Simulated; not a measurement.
**YSbI6: what a guessed cell relaxes into**

The task: take a trial cell of YSbI6 to zero force and stress.

Method: DFT PBE, scalar-relativistic, plane waves, PAW.

### Step 1. The system as given

The structure is orthorhombic, space group Cmmm (No. 65). The conventional cell has a = 6.731 Å, b = 7.984 Å, c = 12.588 Å, α = 90.00°, β = 90.00°, γ = 90.00°. Y (site symmetry mmm) is surrounded by 8 I at 3.36 Å and 2 Sb at 3.37 Å. Sb (site symmetry mmm) is surrounded by 8 I at 3.36 Å and 2 Y at 3.37 Å. I (site symmetry mmm) is surrounded by 2 I at 3.37 Å. I (site symmetry 2) is surrounded by 2 Y at 3.36 Å and 2 Sb at 3.36 Å and 2 I at 3.37 Å.

As a file:

```cif
data_structure
_symmetry_space_group_name_H-M 'P 1'
_symmetry_Int_Tables_number 1
_cell_length_a 5.2216
_cell_length_b 5.2216
_cell_length_c 12.5884
_cell_angle_alpha 90.000
_cell_angle_beta 90.000
_cell_angle_gamma 99.733
_cell_volume 338.28
loop_
_atom_site_label
_atom_site_type_symbol
_atom_site_fract_x
_atom_site_fract_y
_atom_site_fract_z
_atom_site_occupancy
Y1 Y 0.50000 0.50000 0.00000 1
Sb1 Sb 0.00000 0.00000 0.00000 1
I1 I 0.50000 0.50000 0.50000 1
I2 I 0.00000 0.00000 0.50000 1
I3 I 0.00000 0.50000 0.16857 1
I4 I 0.50000 0.00000 0.83143 1
I5 I 0.00000 0.50000 0.83143 1
I6 I 0.50000 0.00000 0.16857 1
```

A structure generator made this guess: random cell by space group and Wyckoff sites (Cmmm, No. 65). The dimensions are guesses.

### Step 2. A first look at the guess

input.yaml reads:

```yaml
crystal:
  lattice:
    - [3.36569931, -3.99213731, 0.0]
    - [3.36569931, 3.99213731, 0.0]
    - [0.0, 0.0, 12.58841898]
  atoms:
    - { symbol: "Y", position: [0.5, 0.5, 0.0] }
    - { symbol: Sb, position: [0.0, 0.0, 0.0] }
    - { symbol: I, position: [0.5, 0.5, 0.5] }
    - { symbol: I, position: [0.0, 0.0, 0.5] }
    - { symbol: I, position: [0.0, 0.5, 0.16857] }
    - { symbol: I, position: [0.5, 0.0, 0.83143] }
    - { symbol: I, position: [0.0, 0.5, 0.83143] }
    - { symbol: I, position: [0.5, 0.0, 0.16857] }
basis:
  ecutwfc: 420
kpoints:
  mp_grid: { grid: [4, 4, 2] }
hamiltonian:
  xc: pbe
scf:
  occupations: { method: gaussian, width: 0.1 }
  lower_state_search: "off"
output:
  forces: true
  stress: true
  eigenvalues: true
```

On the command line:

```sh
$ dft run input.yaml --threads 1 --pin off --max-ram 2560MiB --backend cpu --events-out ev --progress --plain --runs-dir out
```

What it wrote, shortened:

```text
Warning: RAYON_NUM_THREADS=1 ignored (pool sized by the plan → 1); use --threads N
[...]
Pseudopotentials: kind: paw
Pseudopotential: Y, paw, valence charge 11, recommended cutoff 420 eV (normal), Y.paw
Pseudopotential: Sb, paw, valence charge 15, recommended cutoff 420 eV (normal), Sb.paw
Pseudopotential: I, paw, valence charge 17, recommended cutoff 420 eV (normal), I.paw
Functional definition: PBE
[...]
Crystal: 8 atoms, lattice volume = 338.284 Å³
Basis set: ecut = 420 eV, 6633 PW (Γ), exchange–correlation on 72×72×180 points (8 copies of the dense FFT grid, shifted against one another)
Bands: 77, of which v1, the nominal top of the filled ones, is band 64 counted from 1 (63 counted from 0)
Symmetry: 8 space group operations
[...]
Entropy (-TS):   -0.027189 eV (-3.399 meV/atom)
Fermi energy:    5.739209 eV
[...]
--- Forces (eV/Å), atoms counted from 1 ---
  atom   1  Y      0.00000000    -0.00000000     0.00000000
  atom   2  Sb    -0.00000000     0.00000000     0.00000000
  atom   3  I      0.00000000     0.00000000     0.00000000
  atom   4  I     -0.00000000     0.00000000     0.00000000
  atom   5  I      0.00000000     0.00000000    -0.37262408
  atom   6  I     -0.00000000    -0.00000000     0.37262408
  atom   7  I     -0.00000000    -0.00000000     0.37262408
  atom   8  I      0.00000000     0.00000000    -0.37262408
[...]
--- Stress (GPa, compression-positive) ---
        1.838750       0.000000       0.000000
        0.000000       0.059010       0.000000
        0.000000       0.000000      -1.879537
  P = ⅓ Tr σ = 0.0061 GPa (0.061 kbar)
--- Band table (eV; the first three rows and the last of 14) ---
[...]
```

Wall time 54 s (1 thread of Intel Xeon at 2.50GHz (Skylake/Cascade Lake), shared host); peak memory 0.71 GiB.

The probe gives pressure 0.0 GPa, largest force 0.37 eV/Å, gap on this mesh none (metal). A cheap, loose relaxation comes first.

(Continued in part 2 of 4.)
